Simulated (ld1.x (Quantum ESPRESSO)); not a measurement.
# Pseudopotential generation for Sc: ultrasoft, PBE

Do these settings give a usable potential? It is generated, then checked for transferability, scattering, ghosts and hardness.

The numbers are computed with ld1.x (Quantum ESPRESSO) 7.5 (PBE, scalar-relativistic, spin-unpolarised reference atom).

## 1. The design

The settings as typed:

```
element                 : scandium (Sc, Z = 21)
type                    : ultrasoft
frozen core             : [Ne]
valence charge          : 11
reference configuration : 3s2 3p6 3d1 4s1.75 4p0.25
partial waves           : 3s (bound): rcut 1.45, rcutus 1.65 bohr; 4s (bound): rcut 1.45, rcutus 1.65 bohr; 3p (bound): rcut 1.60, rcutus 1.95 bohr; 4p (bound): rcut 1.60, rcutus 1.95 bohr; 3d (bound): rcut 1.40, rcutus 1.55 bohr; 3d channel at 2.4 Ry: rcut 1.40, rcutus 1.55 bohr
local potential         : all-electron potential smoothed inside 1.40 bohr (lloc = -1)
core correction         : Bessel-smoothed model core inside 0.95 bohr
augmentation charge     : PSQ, radius 1.30 bohr
```

The nodes and maxima of the atom's own shells, from an earlier all-electron run, set the scale for the radii.

All-electron outer shells of the reference configuration (PBE, scalar-relativistic, ld1.x):

```csv
shell,level (eV),outermost node (bohr),outermost maximum (bohr)
2s,-474.66,0.10,0.28
2p,-388.59,–,0.23
3s,-55.37,0.42,0.92
3p,-33.96,0.39,0.97
4s,-4.37,1.33,3.10
3d,-3.53,–,1.10
4p,-1.62,1.49,4.03
```

## 2. Generating the potential

Input file Sc.in:

```
 &input
   title='Sc', zed=21., rel=1, dft='PBE', iswitch=3,
   config='[Ar] 3d1 4s1.75 4p0.25',
   nld=3, rlderiv=2.15, eminld=-6.0, emaxld=5.0, deld=0.02
 /
 &inputp
   pseudotype=3, tm=.true., lloc=-1, rcloc=1.40,
   nlcc=.true., new_core_ps=.true., rcore=0.95,
   which_augfun='PSQ', rmatch_augfun=1.30,
   file_pseudopw='Sc.UPF', file_wfcaegen='ae.wfc', file_wfcncgen='nc.wfc', file_beta='beta', file_chi='chi', file_wfcusgen='us.wfc'
 /
6
3S  1  0   2.00   0.00  1.45  1.65  0.0
4S  2  0   1.75   0.00  1.45  1.65  0.0
3P  2  1   6.00   0.00  1.60  1.95  0.0
4P  3  1   0.25   0.00  1.60  1.95  0.0
3D  3  2   1.00   0.00  1.40  1.55  0.0
3D  3  2   0.00   2.40  1.40  1.55  0.0
 &test
   configts(1)='3s2 3p6 3d1 4s1.75 4p0.25'
 /
```

On the command line:

```console
$ ld1.x < Sc.in > Sc.out
```

What the program wrote to Sc.out (without the banner and most projector matrices):

```text
     Program LD1 v.7.5
     --------------------------- All-electron run ----------------------------

     Sc
     scalar relativistic calculation

     atomic number is 21.00
     dft =PBE   lsd =0 sic =0 latt =0  beta=0.20 tr2=1.0E-14
     Exchange-correlation= PBE
                           (   1   4   3   4   0   0   0)
     mesh =1173 r(mesh) = 100.03074 a.u. xmin = -7.00 dx = 0.01250
     1 Ry =  13.60569312 eV, c = 137.03599908

     n l     nl                  e(Ry)          e(Ha)          e(eV)
     1 0     1S 1( 2.00)      -323.2184      -161.6092     -4397.6109
     2 0     2S 1( 2.00)       -34.8867       -17.4434      -474.6579
     2 1     2P 1( 6.00)       -28.5608       -14.2804      -388.5893
     3 0     3S 1( 2.00)        -4.0697        -2.0349       -55.3717
     3 1     3P 1( 6.00)        -2.4957        -1.2479       -33.9561
     3 2     3D 1( 1.00)        -0.2593        -0.1296        -3.5276
     4 0     4S 1( 1.75)        -0.3210        -0.1605        -4.3681
     4 1     4P 1( 0.25)        -0.1191        -0.0596        -1.6209

     final scf error:  8.1E-15 reached in  24 iterations

     Etot =   -1528.064720 Ry,    -764.032360 Ha,  -20790.379650 eV

     Ekin =    1539.671016 Ry,     769.835508 Ha,   20948.291358 eV
     Encl =   -3629.431632 Ry,   -1814.715816 Ha,  -49380.932998 eV
     Eh   =     639.423768 Ry,     319.711884 Ha,    8699.803557 eV
     Exc  =     -77.727871 Ry,     -38.863936 Ha,   -1057.541567 eV

     normalization and overlap integrals

     s(1S/1S) =  1.000000  <r> =   0.0730  <r2> =    0.0072  r(max) =   0.0476
     s(2S/2S) =  1.000000  <r> =   0.3435  <r2> =    0.1396  r(max) =   0.2845
     s(2P/2P) =  1.000000  <r> =   0.3077  <r2> =    0.1170  r(max) =   0.2329
     s(3S/3S) =  1.000000  <r> =   1.0748  <r2> =    1.3327  r(max) =   0.9213
     s(3P/3P) =  1.000000  <r> =   1.1682  <r2> =    1.6093  r(max) =   0.9685
     s(3D/3D) =  1.000000  <r> =   1.8477  <r2> =    4.6895  r(max) =   1.0974
     s(4S/4S) =  1.000000  <r> =   3.7014  <r2> =   15.7588  r(max) =   3.0971
     s(4P/4P) =  1.000000  <r> =   5.0273  <r2> =   29.6406  r(max) =   4.0268

     ------------------------ End of All-electron run ------------------------

     --------------------- Generating US pseudopotential ---------------------

      Generating local potential from pseudized AE potential:
      Matching radius rcloc =   1.4000

      Local pseudo, rcloc= 1.392 Estimated cut-off energy=    12.70 Ry

      Computing core charge for nlcc:

       r > 0.96 : true rho core
      Core charge pseudized with two Bessel functions
      Integrated core pseudo-charge :   0.85
      Wfc-us  3S rcutus= 1.658  Estimated cut-off energy=    19.36 Ry
      Wfc-us  4S rcutus= 1.658  Estimated cut-off energy=    38.79 Ry
      Wfc-us  3P rcutus= 1.926  Estimated cut-off energy=    22.71 Ry
      Wfc-us  4P rcutus= 1.926  Estimated cut-off energy=    42.51 Ry
      Wfc-us  3D rcutus= 1.538  Estimated cut-off energy=    47.77 Ry
      Wfc-us  3D rcutus= 1.538  Estimated cut-off energy=    74.88 Ry

     Q pseudized with Bessel functions
     Expected ecutrho=     282.0098 due to l1=  2   l2=  2

     ------------------- End of pseudopotential generation -------------------

     [... the all-electron block is printed once more ...]


     Computing logarithmic derivative in   2.14202
     Computing logarithmic derivative in   2.14202
     Computing the partial wave expansion
     R is outside the sphere for l=    0 j= 0.00
     R is outside the sphere for l=    0 j= 0.00
     R is outside the sphere for l=    1 j= 0.00
     R is outside the sphere for l=    1 j= 0.00
     R is outside the sphere for l=    2 j= 0.00
     R is outside the sphere for l=    2 j= 0.00

     ---------------------- Testing the pseudopotential ----------------------

     Sc
     scalar relativistic calculation

     atomic number is 21.00   valence charge is 11.00
     dft =PBE   lsd =0 sic =0 latt =0  beta=0.20 tr2=1.0E-14
     mesh =1173 r(mesh) = 100.03074 xmin = -7.00 dx = 0.01250

     n l     nl             e AE (Ry)        e PS (Ry)    De AE-PS (Ry)
     1 0     3S   1( 2.00)       -4.06974       -4.06972       -0.00003
     2 1     3P   1( 6.00)       -2.49573       -2.49571       -0.00002
     3 2     3D   1( 1.00)       -0.25928       -0.25926       -0.00002
     2 0     4S   1( 1.75)       -0.32105       -0.32104       -0.00001
     3 1     4P   1( 0.25)       -0.11913       -0.11913       -0.00000

     eps = 8.6E-15  iter =  4

     Etot =   -1528.064720 Ry,    -764.032360 Ha,  -20790.379650 eV
     Etotps =   -94.407342 Ry,     -47.203671 Ha,   -1284.477319 eV

     Ekin =      26.583486 Ry,      13.291743 Ha,     361.686749 eV
     Encl =    -192.719903 Ry,     -96.359952 Ha,   -2622.087859 eV
     Ehrt =      72.536918 Ry,      36.268459 Ha,     986.915043 eV
     Ecxc =     -13.630120 Ry,      -6.815060 Ha,    -185.447234 eV
     (Ecc =      -1.199926 Ry,      -0.599963 Ha,     -16.325825 eV)
     Epseu=      12.822278 Ry,       6.411139 Ha,     174.455982 eV

     ---------------------- End of pseudopotential test ----------------------
```

It took 1.5 s on 1 thread of Neoverse-V1, shared host. (Generation and the later configuration tests together.)

Partial waves on a coarse radial grid (AE all-electron, PS pseudo):

| r (bohr) | 3d AE | 3d PS |
| --- | --- | --- |
| 0.098 | 0.0227 | 0.0020 |
| 0.195 | 0.1048 | 0.0153 |
| 0.292 | 0.2191 | 0.0484 |
| 0.390 | 0.3388 | 0.1065 |
| 0.488 | 0.4465 | 0.1883 |
| 0.585 | 0.5349 | 0.2864 |
| 0.682 | 0.6046 | 0.3919 |
| 0.780 | 0.6559 | 0.4945 |
| 0.878 | 0.6898 | 0.5825 |
| 0.975 | 0.7087 | 0.6478 |
| 1.072 | 0.7158 | 0.6884 |
| 1.170 | 0.7139 | 0.7057 |
| 1.268 | 0.7049 | 0.7045 |
| 1.365 | 0.6910 | 0.6918 |
| 1.463 | 0.6734 | 0.6735 |
| 1.560 | 0.6535 | 0.6535 |
| 1.658 | 0.6318 | 0.6318 |
| 1.755 | 0.6095 | 0.6095 |
| 1.852 | 0.5869 | 0.5869 |
| 1.950 | 0.5640 | 0.5640 |
| 2.047 | 0.5416 | 0.5416 |
| 2.145 | 0.5194 | 0.5194 |
| 2.242 | 0.4981 | 0.4981 |
| 2.340 | 0.4773 | 0.4773 |
| 2.438 | 0.4573 | 0.4573 |
| 2.535 | 0.4383 | 0.4383 |

## 3. Transferability test

Input file Sc.test.in:

```
 &input
   title='Sc', zed=21., rel=1, dft='PBE', iswitch=2,
   config='[Ar] 3d1 4s1.75 4p0.25'
 /
 &test
   file_pseudo='Sc.UPF', nconf=8,
   configts(1)='3s2 3p6 3d1 4s1.75 4p0.25',
   configts(2)='3s2 3p6 3d1 4s2 4p0',
   configts(3)='3s2 3p6 3d1 4s1 4p0',
   configts(4)='3s2 3p6 3d1 4s0 4p0',
   configts(5)='3s2 3p6 3d2 4s0 4p0',
   configts(6)='3s2 3p6 3d0 4s2 4p0',
   configts(7)='3s2 3p6 3d1 4s1 4p1',
   configts(8)='3s2 3p6 3d1 4s0 4p2'
 /
```

On the command line:

```console
$ ld1.x < Sc.test.in > Sc.test.out
```

Sc.test.out, the pseudopotential blocks:

```text
     ---------------------- Testing the pseudopotential ----------------------

     Sc
     scalar relativistic calculation

     atomic number is 21.00   valence charge is 11.00
     dft =PBE   lsd =0 sic =0 latt =0  beta=0.20 tr2=1.0E-14
     mesh =1173 r(mesh) = 100.03074 xmin = -7.00 dx = 0.01250

     n l     nl             e AE (Ry)        e PS (Ry)    De AE-PS (Ry)
     1 0     3S   1( 2.00)       -4.06974       -4.06972       -0.00003
     2 1     3P   1( 6.00)       -2.49573       -2.49571       -0.00002
     3 2     3D   1( 1.00)       -0.25928       -0.25926       -0.00002
     2 0     4S   1( 1.75)       -0.32105       -0.32104       -0.00001
     3 1     4P   1( 0.25)       -0.11913       -0.11913       -0.00000

     eps = 8.6E-15  iter =  4

     Etot =   -1528.064720 Ry,    -764.032360 Ha,  -20790.379650 eV
     Etotps =   -94.407342 Ry,     -47.203671 Ha,   -1284.477319 eV

     Ekin =      26.583486 Ry,      13.291743 Ha,     361.686748 eV
     Encl =    -192.719903 Ry,     -96.359952 Ha,   -2622.087859 eV
     Ehrt =      72.536918 Ry,      36.268459 Ha,     986.915043 eV
     Ecxc =     -13.630120 Ry,      -6.815060 Ha,    -185.447234 eV
     (Ecc =      -1.199926 Ry,      -0.599963 Ha,     -16.325825 eV)
     Epseu=      12.822278 Ry,       6.411139 Ha,     174.455982 eV

     ---------------------- End of pseudopotential test ----------------------

     ---------------------- Testing the pseudopotential ----------------------

     Sc
     [...]
     n l     nl             e AE (Ry)        e PS (Ry)    De AE-PS (Ry)
     1 0     3S   1( 2.00)       -4.04529       -4.04517       -0.00012
     2 1     3P   1( 6.00)       -2.47136       -2.47126       -0.00010
     3 2     3D   1( 1.00)       -0.23765       -0.23758       -0.00007
     2 0     4S   1( 2.00)       -0.30744       -0.30744       -0.00000
     3 1     4P   1( 0.00)       -0.10784       -0.10784       -0.00000

     eps = 2.8E-15  iter =  7

     Etot =   -1528.114898 Ry,    -764.057449 Ha,  -20791.062354 eV
     Etotps =   -94.457521 Ry,     -47.228761 Ha,   -1285.160047 eV
     dEtot_ae =      -0.050178 Ry
     dEtot_ps =      -0.050180 Ry,   Delta E=       0.000002 Ry

     [...]
     ---------------------- End of pseudopotential test ----------------------

     ---------------------- Testing the pseudopotential ----------------------

     Sc
     [...]
     n l     nl             e AE (Ry)        e PS (Ry)    De AE-PS (Ry)
     1 0     3S   1( 2.00)       -4.55962       -4.55996        0.00034
     2 1     3P   1( 6.00)       -2.98553       -2.98574        0.00021
     3 2     3D   1( 1.00)       -0.73259       -0.73291        0.00032
     2 0     4S   1( 1.00)       -0.71496       -0.71494       -0.00001
     3 1     4P   1( 0.00)       -0.46454       -0.46458        0.00004

     eps = 2.7E-15  iter =  9

     Etot =   -1527.608007 Ry,    -763.804003 Ha,  -20784.165754 eV
     Etotps =   -93.950609 Ry,     -46.975304 Ha,   -1278.263155 eV
     dEtot_ae =       0.456713 Ry
     dEtot_ps =       0.456733 Ry,   Delta E=      -0.000020 Ry

     [...]
     ---------------------- End of pseudopotential test ----------------------

     ---------------------- Testing the pseudopotential ----------------------

     Sc
     [...]
     n l     nl             e AE (Ry)        e PS (Ry)    De AE-PS (Ry)
     1 0     3S   1( 2.00)       -5.17445       -5.17387       -0.00058
     2 1     3P   1( 6.00)       -3.59787       -3.59712       -0.00076
     3 2     3D   1( 1.00)       -1.31651       -1.31662        0.00010
     2 0     4S   1( 0.00)       -1.16788       -1.16788        0.00000
     3 1     4P   1( 0.00)       -0.86361       -0.86409        0.00048

     eps = 2.9E-15  iter = 16

     Etot =   -1526.669560 Ry,    -763.334780 Ha,  -20771.397535 eV
     Etotps =   -93.012112 Ry,     -46.506056 Ha,   -1265.494257 eV
     dEtot_ae =       1.395160 Ry
     dEtot_ps =       1.395229 Ry,   Delta E=      -0.000070 Ry

     [...]
     ---------------------- End of pseudopotential test ----------------------

     ---------------------- Testing the pseudopotential ----------------------

     Sc
     [...]
     n l     nl             e AE (Ry)        e PS (Ry)    De AE-PS (Ry)
     1 0     3S   1( 2.00)       -4.25393       -4.26345        0.00952  !
     2 1     3P   1( 6.00)       -2.69478       -2.70270        0.00792  !
     3 2     3D   1( 2.00)       -0.51085       -0.51429        0.00343
     2 0     4S   1( 0.00)       -0.61797       -0.61636       -0.00161
     3 1     4P   1( 0.00)       -0.39320       -0.39196       -0.00124

     eps = 5.3E-15  iter = 14

     Etot =   -1527.557947 Ry,    -763.778973 Ha,  -20783.484654 eV
     Etotps =   -93.903929 Ry,     -46.951965 Ha,   -1277.628043 eV
     dEtot_ae =       0.506773 Ry
     dEtot_ps =       0.503413 Ry,   Delta E=       0.003360 Ry

     [...]
     ---------------------- End of pseudopotential test ----------------------
```

3 tests gave no usable energy difference (3s2 3p6 3d0 4s2 4p0; 3s2 3p6 3d1 4s1 4p1; 3s2 3p6 3d1 4s0 4p2); the test run stopped with "negative rho".

Energies count from the reference configuration 3s2 3p6 3d1 4s1.75 4p0.25; the error is all-electron less pseudo.

| valence configuration | charge | ΔE all-electron (eV) | error AE − PS (meV) |
| --- | --- | --- | --- |
| 3s2 3p6 3d1 4s2 4p0 | 0 | -0.683 | 0.0 |
| 3s2 3p6 3d1 4s1 4p0 | +1 | 6.214 | -0.3 |
| 3s2 3p6 3d1 4s0 4p0 | +2 | 18.982 | -1.0 |
| 3s2 3p6 3d2 4s0 4p0 | +1 | 6.895 | +46 |

## 4. Does it scatter like the atom?

Taken from the files of the generation run. The phase is arctan(r·u′/u) with u = r·R, unwrapped, with energies in Ry. A pole is an energy at which the radial function vanishes at the test radius. The pseudo phase is shifted by a multiple of π to meet the all-electron one at the reference energy. Levels narrower than the energy grid can be missing from the poles. Left out: p, where the overlap operator is not positive , so their phases aren't trusted. The last column is the largest difference on the grid between −1 and +1 Ry.

| channel | radius (bohr) | reference (Ry) | poles AE | poles PS | window around the reference with phases within 0.05 rad (Ry) | largest difference near zero (rad) |
| --- | --- | --- | --- | --- | --- | --- |
| s | 2.14 | -0.32 | -3.85 | -3.85 | the whole range | 0.001 |
| d | 2.14 | -0.26 | 0.50 | 0.50 | the whole range | 0.000 |

Phases (rad) along the scan:

| E (Ry) | s AE | s PS | d AE | d PS |
| --- | --- | --- | --- | --- |
| -6.00 | 1.327 | 1.327 | 1.378 | 1.378 |
| -5.48 | 1.294 | 1.294 | 1.369 | 1.369 |
| -4.96 | 1.228 | 1.228 | 1.358 | 1.358 |
| -4.44 | 0.889 | 0.889 | 1.345 | 1.345 |
| -3.92 | -1.520 | -1.520 | 1.329 | 1.329 |
| -3.40 | -1.711 | -1.710 | 1.309 | 1.309 |
| -2.88 | -1.775 | -1.775 | 1.283 | 1.283 |
| -2.36 | -1.821 | -1.821 | 1.246 | 1.246 |
| -1.84 | -1.868 | -1.868 | 1.187 | 1.187 |
| -1.32 | -1.924 | -1.924 | 1.076 | 1.076 |
| -0.80 | -2.001 | -2.001 | 0.753 | 0.753 |
| -0.28 | -2.120 | -2.120 | -0.679 | -0.679 |
| 0.24 | -2.330 | -2.330 | -1.449 | -1.449 |
| 0.76 | -2.749 | -2.748 | -1.649 | -1.649 |
| 1.28 | -3.442 | -3.440 | -1.762 | -1.762 |
| 1.80 | -3.999 | -3.997 | -1.866 | -1.865 |
| 2.32 | -4.282 | -4.280 | -2.002 | -2.002 |
| 2.84 | -4.432 | -4.430 | -2.240 | -2.240 |
| 3.36 | -4.523 | -4.521 | -2.773 | -2.772 |
| 3.88 | -4.584 | -4.582 | -3.641 | -3.640 |
| 4.40 | -4.629 | -4.626 | -4.157 | -4.156 |
| 4.92 | -4.663 | -4.661 | -4.382 | -4.381 |

## 5. Cutoff and ghost test in a Bessel basis

This step uses the generator's waves and projectors in a separate script. Basis: spherical Bessel functions vanishing at 20 bohr, q² up to the cutoff; potential fixed at the reference.

No cutoffs are read. The overlap operator is not positive in p (lowest eigenvalue -1.058), so the test is not defined there. The ghost test is not conclusive.

## 6. Outcome

```
                                                quantity                                                value
                                                 cutoffs                                       not determined
                                            bound ghosts                                       not determined
                            largest test error (AE − PS)  +46 meV, for 3s2 3p6 3d2 4s0 4p0 (3 tests unsolved)
largest phase difference near zero energy, channels read                                            0.001 rad
         lowest eigenvalue of the overlap (Bessel basis)                                           -1.058 (p)
               density cutoff estimated by the generator                                               282 Ry
```

The overlap operator is not positive definite in p, so a plane-wave run would break down once the basis is large enough. The worst unpolarised test, 3s2 3p6 3d2 4s0 4p0, is off by 46 meV on 6.9 eV; by total energies transferability rates as fair where solved. The test run broke off, so later configurations gave nothing; the verdict rests on few tests. No cutoffs are read. Ghosts could not be judged. Near zero energy the phases of the channels with partial waves that could be evaluated agree within 0.001 rad. All of this concerns the isolated atom, not yet a solid.
